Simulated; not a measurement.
ClGeHS, SMILES [SH][Ge][Cl], the energy of protonation at one site

With the Python package of the program (0.2.0).

Typed at the interpreter:
```pycon
>>> from dataclasses import dataclass
>>> import dft as az
>>> import numpy as np
>>> @dataclass(frozen=True)
... class Settings:
...     basis_set: str = "def2-SVP"
...     method: str = "mp2"
...     net_charge: int = 1
...     force_tol: float = 0.01
...
>>> settings = Settings()
>>> system = (
...     az.Crystal.molecule()
...     .atom("S", (-0.1541, 1.0323, -0.9863))
...     .atom("Ge", (-0.9562, -0.7603, 0.0032))
...     .atom("Cl", (0.6879, -1.8802, 0.7807))
...     .atom("H", (0.478, 1.5479, 0.182))
... )
>>> base = system.calculation()
>>> base = base.basis(gaussian=settings.basis_set)
>>> base = base.correlation(settings.method)
>>> base = base.accuracy("medium")
>>> symbols = [site.symbol for site in system.cartesian_sites]
>>> start = np.array([site.position_ang for site in system.cartesian_sites], dtype=float)
>>> report = base.relax(force_tolerance=0.01).run(threads=1).report
>>> end = np.array(report["positions_ang"])
>>> away = sum((end[0] - end[j]) / np.linalg.norm(end[0] - end[j]) for j in [1, 3]) + np.array([0.15, 0.1, -0.2])
>>> proton = end[0] + 1.4 * away / np.linalg.norm(away)
>>> acid = az.Crystal.molecule()
>>> for symbol, place in zip(symbols, end):
...     acid = acid.atom(symbol, place.tolist())
...
>>> acid = acid.atom("H", proton.tolist())
>>> protonated = acid.calculation()
>>> protonated = protonated.basis(gaussian=settings.basis_set).correlation(settings.method)
>>> protonated = protonated.accuracy("medium")
>>> protonated = protonated.charge(settings.net_charge)
>>> protonated = protonated.relax(force_tolerance=settings.force_tol, max_steps=80)
>>> after = protonated.run(threads=1).report
>>> xyz = np.array(after["positions_ang"])
>>> reach = np.linalg.norm(xyz[:-1] - xyz[-1], axis=1)
>>> print(f"base {report['free_energy_ev']:.5f} eV, protonated {after['free_energy_ev']:.5f} eV")
base -79810.51457 eV, protonated -79818.76626 eV
>>> print(f"the proton ends {reach.min():.3f} A from {symbols[reach.argmin()]}{reach.argmin()}")
the proton ends 1.346 A from S0
>>> print(f"electronic proton affinity {23.060548 * (report['free_energy_ev'] - after['free_energy_ev']):.1f} kcal/mol")
electronic proton affinity 190.3 kcal/mol
```

Notes:
- These settings explore the input space; basis and method may be short of convergence.
- The proton is put on one chosen atom, which needn't be the most basic site, so the molecule's proton affinity can be higher; the ends are stationary points, not checked by frequencies, and zero-point and thermal terms count only where printed.
- Run time: 72 s on 1 thread of Arm Neoverse V1, with other jobs on the host, peak memory 0.25 GiB.
